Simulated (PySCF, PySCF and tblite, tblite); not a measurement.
# C5H4O2: conformers and averaged spectra, part 3 of 4

PySCF and tblite. Atoms count from 0.

### 19 Averages: properties at PBE0/pcSseg-1 in chloroform

What the job is given:

```
{"job": {"study": "conf", "smiles": "O=Cc1ccco1", "search": {"seed": 5111, "n_embed": 90, "ff_keep": 14, "window": 4.0, "nmax": 5, "temps": [220, 260, 298.15, 340, 380], "t_ref": 298.15, "order": 0.002, "geom": true}, "level": {"nmr": {"xc": "PBE0", "basis": "pcSseg-1", "solvent": "chloroform"}, "sp": {"xc": "PBE0", "basis": "def2-TZVP", "solvent": "chloroform"}}, "kind": "conf"}, "charge": 0, "multiplicity": 1}
O      2.675587     1.230805     0.210333
C      2.052220     0.203667     0.107348
C      0.600296     0.101036     0.058658
C     -0.220495    -0.998467    -0.033080
C     -1.550631    -0.501460    -0.028936
C     -1.431548     0.859709     0.063670
O     -0.147745     1.226723     0.117022
H      2.556957    -0.793741     0.042306
H      0.103766    -2.035611    -0.093339
H     -2.476002    -1.069883    -0.085284
H     -2.163529     1.663374     0.099902
```

Output:

```text
conformer  sym    E(xTB)   E(DFT)   G(298.15 K)  weight  dipole/D
    1     Cs      0.000    0.288    0.281   0.3836    4.517
    2     Cs      1.657    0.000    0.000   0.6164    5.228

mean shielding (ppm) by class
class atoms           220 K      260 K   298.15 K      340 K      380 K
  0 O  0           -261.167   -261.235   -261.286    -261.33   -261.364
  1 C  1              2.459      2.389      2.337      2.292      2.257
  2 C  2             27.847     27.814     27.789     27.768     27.751
  3 C  3             55.892     56.088     56.233      56.36     56.458
  4 C  4             65.865      65.85     65.839     65.829     65.822
  5 C  5             30.359      30.36      30.36     30.361     30.361
  6 O  6              31.51     31.322     31.183     31.062     30.968
  7 H  7             21.673     21.669     21.665     21.662      21.66
  8 H  8             23.702     23.696     23.691     23.687     23.684
  9 H  9             24.301     24.299     24.298     24.297     24.296
 10 H  10            23.419      23.42     23.421     23.422     23.422
```

It took 42 s on 1 thread of Arm Neoverse V2, shared host. This counts the runs that the step sums up.

Against the first level, at 298 K (shifts, ppm; largest changes first):

| atoms | PBE0/pcSseg-1 | PBE0/pcSseg-1 in chloroform | change |
| --- | --- | --- | --- |
| O0 | 646.5 | 602.3 | -44.2 |
| C3 | 123.2 | 128.9 | +5.7 |
| C5 | 151.1 | 154.8 | +3.7 |
| C1 | 180.0 | 182.8 | +2.8 |
| O6 | 308.3 | 309.8 | +1.5 |
| C4 | 118.0 | 119.3 | +1.3 |
| H10 | 7.53 | 7.83 | +0.29 |
| H9 | 6.72 | 6.95 | +0.23 |
| H8 | 7.37 | 7.56 | +0.18 |
| H7 | 9.70 | 9.58 | -0.11 |

Weights: from PBE0/def2-TZVP energies 1: 69 %, 2: 31 %; from PBE0/def2-TZVP in chloroform energies 1: 38 %, 2: 62 % (with a dispersion term where the level has one and the same thermal terms, so they don't follow from the SCF energies alone). Times: 46 s and 42 s.

### 20 Shieldings, conformer 1: PBE0/pcSseg-1 in acetone

What the job is given:

```
{"job": {"xc": "PBE0", "basis": "pcSseg-1", "solvent": "acetone", "kind": "nmr", "pop": false}, "charge": 0, "multiplicity": 1}
O      2.695753     0.677134    -0.849532
C      2.015182    -0.211880    -0.396991
C      0.588759    -0.085230    -0.131427
C     -0.296132     0.951036    -0.302988
C     -1.555930     0.470349     0.140506
C     -1.339600    -0.819896     0.547787
O     -0.055916    -1.160218     0.388265
H      2.435005    -1.217158    -0.142739
H     -0.045626     1.930920    -0.702605
H     -2.503716     1.003641     0.159152
H     -1.994327    -1.584481     0.959451
```

Output:

```text
coarse grid: 10088 points
cycle   1  E = -342.7528837945  dE =  1.438e+00  |g| = 8.022e-01  |ddm| = 3.207e+00
cycle   2  E = -342.4309034104  dE =  3.220e-01  |g| = 1.518e+00  |ddm| = 2.497e+00
cycle   3  E = -342.8735548392  dE = -4.427e-01  |g| = 1.252e-01  |ddm| = 1.907e+00
cycle   4  E = -342.8760181474  dE = -2.463e-03  |g| = 7.066e-02  |ddm| = 1.351e-01
cycle   5  E = -342.8769152806  dE = -8.971e-04  |g| = 1.568e-02  |ddm| = 5.281e-02
cycle   6  E = -342.8769591305  dE = -4.385e-05  |g| = 5.644e-03  |ddm| = 1.273e-02
cycle   7  E = -342.8769654780  dE = -6.348e-06  |g| = 2.058e-03  |ddm| = 5.236e-03
final grid: 99944 points
cycle   8  E = -342.9384606885  dE =  2.175e-06  |g| = 1.529e-02  |ddm| = 3.185e-02
cycle   9  E = -342.9383583316  dE =  1.024e-04  |g| = 2.795e-02  |ddm| = 3.115e-02
cycle  10  E = -342.9385045556  dE = -1.462e-04  |g| = 1.185e-03  |ddm| = 2.121e-02
cycle  11  E = -342.9385048175  dE = -2.619e-07  |g| = 3.245e-04  |ddm| = 1.095e-03
cycle  12  E = -342.9385048345  dE = -1.707e-08  |g| = 1.360e-04  |ddm| = 3.156e-04
cycle  13  E = -342.9385048383  dE = -3.718e-09  |g| = 2.371e-05  |ddm| = 1.166e-04
cycle  14  E = -342.9385048384  dE = -1.176e-10  |g| = 7.087e-06  |ddm| = 2.787e-05
converged SCF energy = -342.9385048384

GIAO shielding tensors (ppm)
atom      isotropic    diamagn.    paramagn.     s11        s22        s33       span
  0 O     -248.310     399.747    -648.057   -808.282   -331.264    394.616   1202.898
  1 C       -0.398     242.427    -242.825    -82.006    -13.049     93.861    175.868
  2 C       26.988     260.555    -233.567    -45.383     30.224     96.122    141.505
  3 C       60.942     252.035    -191.093    -21.451     34.039    170.237    191.688
  4 C       65.255     255.347    -190.092    -18.673     55.257    159.182    177.855
  5 C       29.281     251.154    -221.873    -55.427     35.591    107.680    163.107
  6 O       26.220     398.489    -372.269   -134.792    -41.339    254.791    389.583
  7 H       21.544      25.879      -4.335     18.637     22.174     23.822      5.184
  8 H       23.466      31.759      -8.294     21.004     24.180     25.212      4.208
  9 H       24.165      30.055      -5.890     21.921     25.157     25.416      3.495
 10 H       23.346      28.912      -5.566     20.275     24.718     25.046      4.772
```

Run time: 9.1 s. Hardware: 1 thread of Arm Neoverse V2, shared host; peak memory 0.75 GiB.

This run: HOMO -7.20 eV, LUMO -1.81 eV; dipole 4.67 D.

### 21 Single-point energy, conformer 1: PBE0/def2-TZVP in acetone

The job, as its differences from that of step 20:

```diff
@@ -1,2 +1,2 @@
-{"job": {"xc": "PBE0", "basis": "pcSseg-1", "solvent": "acetone", "kind": "nmr", "pop": false}, "charge": 0, "multiplicity": 1}
+{"job": {"xc": "PBE0", "basis": "def2-TZVP", "solvent": "acetone", "kind": "sp"}, "charge": 0, "multiplicity": 1}
 O      2.695753     0.677134    -0.849532
```

Output:

```text
coarse grid: 10088 points
cycle   1  E = -342.9879672005  dE =  1.432e+00  |g| = 8.227e-01  |ddm| = 2.855e+00
cycle   2  E = -342.6348833996  dE =  3.531e-01  |g| = 1.583e+00  |ddm| = 4.604e+00
cycle   3  E = -343.1127764971  dE = -4.779e-01  |g| = 1.398e-01  |ddm| = 3.829e+00
cycle   4  E = -343.1158481633  dE = -3.072e-03  |g| = 7.874e-02  |ddm| = 1.454e-01
cycle   5  E = -343.1169587921  dE = -1.111e-03  |g| = 1.747e-02  |ddm| = 6.984e-02
cycle   6  E = -343.1170117402  dE = -5.295e-05  |g| = 6.352e-03  |ddm| = 1.384e-02
cycle   7  E = -343.1170194424  dE = -7.702e-06  |g| = 2.266e-03  |ddm| = 5.573e-03
final grid: 99944 points
cycle   8  E = -343.1051875920  dE = -2.762e-05  |g| = 1.464e-02  |ddm| = 8.773e-02
cycle   9  E = -343.1050912909  dE =  9.630e-05  |g| = 2.695e-02  |ddm| = 3.415e-02
cycle  10  E = -343.1052270284  dE = -1.357e-04  |g| = 1.271e-03  |ddm| = 2.624e-02
cycle  11  E = -343.1052272953  dE = -2.669e-07  |g| = 4.898e-04  |ddm| = 1.932e-03
cycle  12  E = -343.1052273337  dE = -3.837e-08  |g| = 1.928e-04  |ddm| = 4.700e-04
cycle  13  E = -343.1052273414  dE = -7.712e-09  |g| = 2.811e-05  |ddm| = 1.402e-04
cycle  14  E = -343.1052273416  dE = -1.540e-10  |g| = 9.302e-06  |ddm| = 4.638e-05
converged SCF energy = -343.1052273416
```

Wall time 12 s (1 thread of Arm Neoverse V2, shared host); peak memory 0.87 GiB.

Key values: HOMO -7.13 eV, LUMO -1.83 eV; dipole 4.82 D.

### 22 Shieldings, conformer 2: PBE0/pcSseg-1 in acetone

What the job is given:

```
{"job": {"xc": "PBE0", "basis": "pcSseg-1", "solvent": "acetone", "kind": "nmr", "pop": false}, "charge": 0, "multiplicity": 1}
O      2.675587     1.230805     0.210333
C      2.052220     0.203667     0.107348
C      0.600296     0.101036     0.058658
C     -0.220495    -0.998467    -0.033080
C     -1.550631    -0.501460    -0.028936
C     -1.431548     0.859709     0.063670
O     -0.147745     1.226723     0.117022
H      2.556957    -0.793741     0.042306
H      0.103766    -2.035611    -0.093339
H     -2.476002    -1.069883    -0.085284
H     -2.163529     1.663374     0.099902
```

Output:

```text
coarse grid: 10088 points
cycle   1  E = -342.7532311714  dE =  1.446e+00  |g| = 8.040e-01  |ddm| = 3.210e+00
cycle   2  E = -342.4340894493  dE =  3.191e-01  |g| = 1.517e+00  |ddm| = 2.287e+00
cycle   3  E = -342.8741653809  dE = -4.401e-01  |g| = 1.197e-01  |ddm| = 1.746e+00
cycle   4  E = -342.8765490442  dE = -2.384e-03  |g| = 6.543e-02  |ddm| = 1.311e-01
cycle   5  E = -342.8774122160  dE = -8.632e-04  |g| = 1.392e-02  |ddm| = 5.239e-02
cycle   6  E = -342.8774525211  dE = -4.031e-05  |g| = 3.808e-03  |ddm| = 1.133e-02
cycle   7  E = -342.8774552585  dE = -2.737e-06  |g| = 1.503e-03  |ddm| = 3.688e-03
final grid: 99944 points
cycle   8  E = -342.9385378901  dE =  7.113e-07  |g| = 1.497e-02  |ddm| = 3.245e-02
cycle   9  E = -342.9384388632  dE =  9.903e-05  |g| = 2.748e-02  |ddm| = 2.963e-02
cycle  10  E = -342.9385796552  dE = -1.408e-04  |g| = 1.418e-03  |ddm| = 2.046e-02
cycle  11  E = -342.9385800499  dE = -3.947e-07  |g| = 3.222e-04  |ddm| = 1.218e-03
cycle  12  E = -342.9385800672  dE = -1.725e-08  |g| = 1.337e-04  |ddm| = 2.995e-04
cycle  13  E = -342.9385800706  dE = -3.458e-09  |g| = 3.337e-05  |ddm| = 1.111e-04
cycle  14  E = -342.9385800709  dE = -2.436e-10  |g| = 8.652e-06  |ddm| = 3.538e-05
converged SCF energy = -342.9385800709

GIAO shielding tensors (ppm)
atom      isotropic    diamagn.    paramagn.     s11        s22        s33       span
  0 O     -242.486     397.205    -639.690   -807.200   -328.435    408.179   1215.379
  1 C        2.257     243.396    -241.139    -84.025     -2.427     93.223    177.247
  2 C       28.584     257.939    -229.355    -28.359     15.257     98.853    127.212
  3 C       51.564     252.891    -201.327    -31.224     21.410    164.505    195.729
  4 C       65.607     255.307    -189.699    -18.314     55.289    159.847    178.161
  5 C       29.665     251.306    -221.641    -57.737     39.581    107.150    164.887
  6 O       36.907     397.747    -360.840   -124.059    -34.653    269.432    393.490
  7 H       21.744      26.674      -4.929     18.590     22.712     23.931      5.341
  8 H       23.635      31.339      -7.704     22.129     23.840     24.936      2.807
  9 H       24.222      30.040      -5.818     22.165     25.032     25.469      3.304
 10 H       23.322      28.852      -5.530     20.043     24.753     25.169      5.126
```

Run time: 9.3 s. Hardware: 1 thread of Arm Neoverse V2, shared host; peak memory 0.75 GiB.

This run: HOMO -7.24 eV, LUMO -1.76 eV; dipole 5.46 D.

### 23 Single-point energy, conformer 2: PBE0/def2-TZVP in acetone

The job, as its differences from that of step 22:

```diff
@@ -1,2 +1,2 @@
-{"job": {"xc": "PBE0", "basis": "pcSseg-1", "solvent": "acetone", "kind": "nmr", "pop": false}, "charge": 0, "multiplicity": 1}
+{"job": {"xc": "PBE0", "basis": "def2-TZVP", "solvent": "acetone", "kind": "sp"}, "charge": 0, "multiplicity": 1}
 O      2.675587     1.230805     0.210333
```

Output:

```text
coarse grid: 10088 points
cycle   1  E = -342.9892337778  dE =  1.439e+00  |g| = 8.239e-01  |ddm| = 2.837e+00
cycle   2  E = -342.6379499525  dE =  3.513e-01  |g| = 1.584e+00  |ddm| = 4.537e+00
cycle   3  E = -343.1141656331  dE = -4.762e-01  |g| = 1.340e-01  |ddm| = 3.769e+00
cycle   4  E = -343.1171195598  dE = -2.954e-03  |g| = 7.382e-02  |ddm| = 1.352e-01
cycle   5  E = -343.1182017602  dE = -1.082e-03  |g| = 1.520e-02  |ddm| = 6.601e-02
cycle   6  E = -343.1182478869  dE = -4.613e-05  |g| = 4.386e-03  |ddm| = 1.231e-02
cycle   7  E = -343.1182513011  dE = -3.414e-06  |g| = 1.710e-03  |ddm| = 5.632e-03
final grid: 99944 points
cycle   8  E = -343.1062765307  dE = -3.001e-05  |g| = 1.434e-02  |ddm| = 8.506e-02
cycle   9  E = -343.1061839202  dE =  9.261e-05  |g| = 2.643e-02  |ddm| = 3.284e-02
cycle  10  E = -343.1063140199  dE = -1.301e-04  |g| = 1.528e-03  |ddm| = 2.610e-02
cycle  11  E = -343.1063144459  dE = -4.260e-07  |g| = 4.587e-04  |ddm| = 2.180e-03
cycle  12  E = -343.1063144775  dE = -3.153e-08  |g| = 2.004e-04  |ddm| = 4.061e-04
cycle  13  E = -343.1063144856  dE = -8.140e-09  |g| = 3.583e-05  |ddm| = 1.469e-04
cycle  14  E = -343.1063144859  dE = -2.547e-10  |g| = 1.188e-05  |ddm| = 5.543e-05
converged SCF energy = -343.1063144859
```

Run time: 11 s. Hardware: 1 thread of Arm Neoverse V2, shared host; peak memory 0.89 GiB.

This run: HOMO -7.17 eV, LUMO -1.78 eV; dipole 5.60 D.

### 24 Averages: properties at PBE0/pcSseg-1 in acetone

What the job is given:

```
{"job": {"study": "conf", "smiles": "O=Cc1ccco1", "search": {"seed": 5111, "n_embed": 90, "ff_keep": 14, "window": 4.0, "nmax": 5, "temps": [220, 260, 298.15, 340, 380], "t_ref": 298.15, "order": 0.002, "geom": true}, "level": {"nmr": {"xc": "PBE0", "basis": "pcSseg-1", "solvent": "acetone"}, "sp": {"xc": "PBE0", "basis": "def2-TZVP", "solvent": "acetone"}}, "kind": "conf"}, "charge": 0, "multiplicity": 1}
O      2.675587     1.230805     0.210333
C      2.052220     0.203667     0.107348
C      0.600296     0.101036     0.058658
C     -0.220495    -0.998467    -0.033080
C     -1.550631    -0.501460    -0.028936
C     -1.431548     0.859709     0.063670
O     -0.147745     1.226723     0.117022
H      2.556957    -0.793741     0.042306
H      0.103766    -2.035611    -0.093339
H     -2.476002    -1.069883    -0.085284
H     -2.163529     1.663374     0.099902
```

Output:

```text
conformer  sym    E(xTB)   E(DFT)   G(298.15 K)  weight  dipole/D
    1     Cs      0.000    0.670    0.663   0.2463    4.817
    2     Cs      1.657    0.000    0.000   0.7537    5.605

mean shielding (ppm) by class
class atoms           220 K      260 K   298.15 K      340 K      380 K
  0 O  0           -243.527   -243.746    -243.92    -244.08   -244.209
  1 C  1              1.782      1.683      1.603       1.53      1.471
  2 C  2             28.299     28.239     28.191     28.147     28.112
  3 C  3              53.24     53.592     53.873     54.132     54.339
  4 C  4             65.544     65.531     65.521     65.511     65.503
  5 C  5             29.596     29.582      29.57      29.56     29.551
  6 O  6             34.996     34.595     34.275     33.981     33.745
  7 H  7             21.709     21.701     21.695      21.69     21.685
  8 H  8             23.605     23.598     23.593     23.589     23.585
  9 H  9             24.212      24.21     24.208     24.207     24.205
 10 H  10            23.326     23.327     23.328     23.328     23.329
```

Wall time 42 s (1 thread of Arm Neoverse V2, shared host). This counts the runs that the step sums up.

Against the first level, at 298 K (shifts, ppm; largest changes first):

| atoms | PBE0/pcSseg-1 | PBE0/pcSseg-1 in acetone | change |
| --- | --- | --- | --- |
| O0 | 646.5 | 586.7 | -59.8 |
| C3 | 123.2 | 131.6 | +8.4 |
| C5 | 151.1 | 155.9 | +4.7 |
| C1 | 180.0 | 183.8 | +3.8 |
| C4 | 118.0 | 119.9 | +1.9 |
| H10 | 7.53 | 7.91 | +0.38 |
| H9 | 6.72 | 7.03 | +0.31 |
| H8 | 7.37 | 7.65 | +0.28 |
| O6 | 308.3 | 308.5 | +0.2 |
| H7 | 9.70 | 9.55 | -0.15 |

Weights: from PBE0/def2-TZVP energies 1: 69 %, 2: 31 %; from PBE0/def2-TZVP in acetone energies 1: 25 %, 2: 75 % (with a dispersion term where the level has one and the same thermal terms, so they don't follow from the SCF energies alone). Times: 46 s and 42 s.

### 25 Shieldings, conformer 1: PBE0/pcSseg-1 in water

What the job is given:

```
{"job": {"xc": "PBE0", "basis": "pcSseg-1", "solvent": "water", "kind": "nmr", "pop": false}, "charge": 0, "multiplicity": 1}
O      2.695753     0.677134    -0.849532
C      2.015182    -0.211880    -0.396991
C      0.588759    -0.085230    -0.131427
C     -0.296132     0.951036    -0.302988
C     -1.555930     0.470349     0.140506
C     -1.339600    -0.819896     0.547787
O     -0.055916    -1.160218     0.388265
H      2.435005    -1.217158    -0.142739
H     -0.045626     1.930920    -0.702605
H     -2.503716     1.003641     0.159152
H     -1.994327    -1.584481     0.959451
```

Output:

```text
coarse grid: 10088 points
cycle   1  E = -342.7541411539  dE =  1.437e+00  |g| = 8.010e-01  |ddm| = 3.207e+00
cycle   2  E = -342.4381804821  dE =  3.160e-01  |g| = 1.508e+00  |ddm| = 2.465e+00
cycle   3  E = -342.8741992777  dE = -4.360e-01  |g| = 1.234e-01  |ddm| = 1.877e+00
cycle   4  E = -342.8766037281  dE = -2.404e-03  |g| = 6.928e-02  |ddm| = 1.329e-01
cycle   5  E = -342.8774716306  dE = -8.679e-04  |g| = 1.533e-02  |ddm| = 5.189e-02
cycle   6  E = -342.8775136702  dE = -4.204e-05  |g| = 5.478e-03  |ddm| = 1.238e-02
cycle   7  E = -342.8775196024  dE = -5.932e-06  |g| = 2.012e-03  |ddm| = 5.063e-03
final grid: 99944 points
cycle   8  E = -342.9390121533  dE =  1.737e-06  |g| = 1.522e-02  |ddm| = 3.186e-02
cycle   9  E = -342.9389120359  dE =  1.001e-04  |g| = 2.772e-02  |ddm| = 3.079e-02
cycle  10  E = -342.9390555677  dE = -1.435e-04  |g| = 1.177e-03  |ddm| = 2.092e-02
cycle  11  E = -342.9390558269  dE = -2.592e-07  |g| = 3.205e-04  |ddm| = 1.085e-03
cycle  12  E = -342.9390558435  dE = -1.659e-08  |g| = 1.350e-04  |ddm| = 3.112e-04
cycle  13  E = -342.9390558472  dE = -3.653e-09  |g| = 2.363e-05  |ddm| = 1.150e-04
cycle  14  E = -342.9390558473  dE = -1.189e-10  |g| = 7.026e-06  |ddm| = 2.787e-05
converged SCF energy = -342.9390558473

GIAO shielding tensors (ppm)
atom      isotropic    diamagn.    paramagn.     s11        s22        s33       span
  0 O     -244.704     399.854    -644.557   -801.103   -327.801    394.793   1195.896
  1 C       -0.623     242.447    -243.071    -81.753    -14.096     93.979    175.732
  2 C       27.004     260.537    -233.533    -45.403     30.310     96.103    141.506
  3 C       60.848     252.044    -191.196    -21.622     33.866    170.300    191.922
  4 C       65.208     255.299    -190.091    -18.646     55.065    159.206    177.852
  5 C       29.003     251.130    -222.127    -55.849     35.183    107.673    163.522
  6 O       26.181     398.500    -372.319   -134.711    -41.476    254.731    389.441
  7 H       21.544      25.868      -4.324     18.624     22.177     23.832      5.208
  8 H       23.452      31.754      -8.302     20.995     24.160     25.201      4.206
  9 H       24.143      30.034      -5.891     21.888     25.139     25.401      3.514
 10 H       23.319      28.879      -5.560     20.240     24.695     25.024      4.784
```

Run time: 9.2 s. Hardware: 1 thread of Arm Neoverse V2, shared host; peak memory 0.75 GiB.

This run: HOMO -7.20 eV, LUMO -1.82 eV; dipole 4.74 D.

### 26 Single-point energy, conformer 1: PBE0/def2-TZVP in water

The job, as its differences from that of step 25:

```diff
@@ -1,2 +1,2 @@
-{"job": {"xc": "PBE0", "basis": "pcSseg-1", "solvent": "water", "kind": "nmr", "pop": false}, "charge": 0, "multiplicity": 1}
+{"job": {"xc": "PBE0", "basis": "def2-TZVP", "solvent": "water", "kind": "sp"}, "charge": 0, "multiplicity": 1}
 O      2.695753     0.677134    -0.849532
```

Output:

```text
coarse grid: 10088 points
cycle   1  E = -342.9892186532  dE =  1.431e+00  |g| = 8.216e-01  |ddm| = 2.855e+00
cycle   2  E = -342.6421977725  dE =  3.470e-01  |g| = 1.574e+00  |ddm| = 4.559e+00
cycle   3  E = -343.1134474195  dE = -4.712e-01  |g| = 1.380e-01  |ddm| = 3.783e+00
cycle   4  E = -343.1164478772  dE = -3.000e-03  |g| = 7.740e-02  |ddm| = 1.437e-01
cycle   5  E = -343.1175269092  dE = -1.079e-03  |g| = 1.708e-02  |ddm| = 6.888e-02
cycle   6  E = -343.1175776594  dE = -5.075e-05  |g| = 6.178e-03  |ddm| = 1.373e-02
cycle   7  E = -343.1175848816  dE = -7.222e-06  |g| = 2.217e-03  |ddm| = 5.471e-03
final grid: 99944 points
cycle   8  E = -343.1057499758  dE = -2.807e-05  |g| = 1.457e-02  |ddm| = 8.765e-02
cycle   9  E = -343.1056559144  dE =  9.406e-05  |g| = 2.671e-02  |ddm| = 3.378e-02
cycle  10  E = -343.1057889445  dE = -1.330e-04  |g| = 1.265e-03  |ddm| = 2.596e-02
cycle  11  E = -343.1057892103  dE = -2.658e-07  |g| = 4.837e-04  |ddm| = 1.923e-03
cycle  12  E = -343.1057892476  dE = -3.727e-08  |g| = 1.916e-04  |ddm| = 4.684e-04
cycle  13  E = -343.1057892552  dE = -7.587e-09  |g| = 2.798e-05  |ddm| = 1.392e-04
cycle  14  E = -343.1057892553  dE = -1.547e-10  |g| = 9.315e-06  |ddm| = 4.734e-05
converged SCF energy = -343.1057892553
```

Run time: 12 s. Hardware: 1 thread of Arm Neoverse V2, shared host; peak memory 0.87 GiB.

Key values: HOMO -7.12 eV, LUMO -1.83 eV; dipole 4.89 D.

(Part 3 of 4 ends here.)
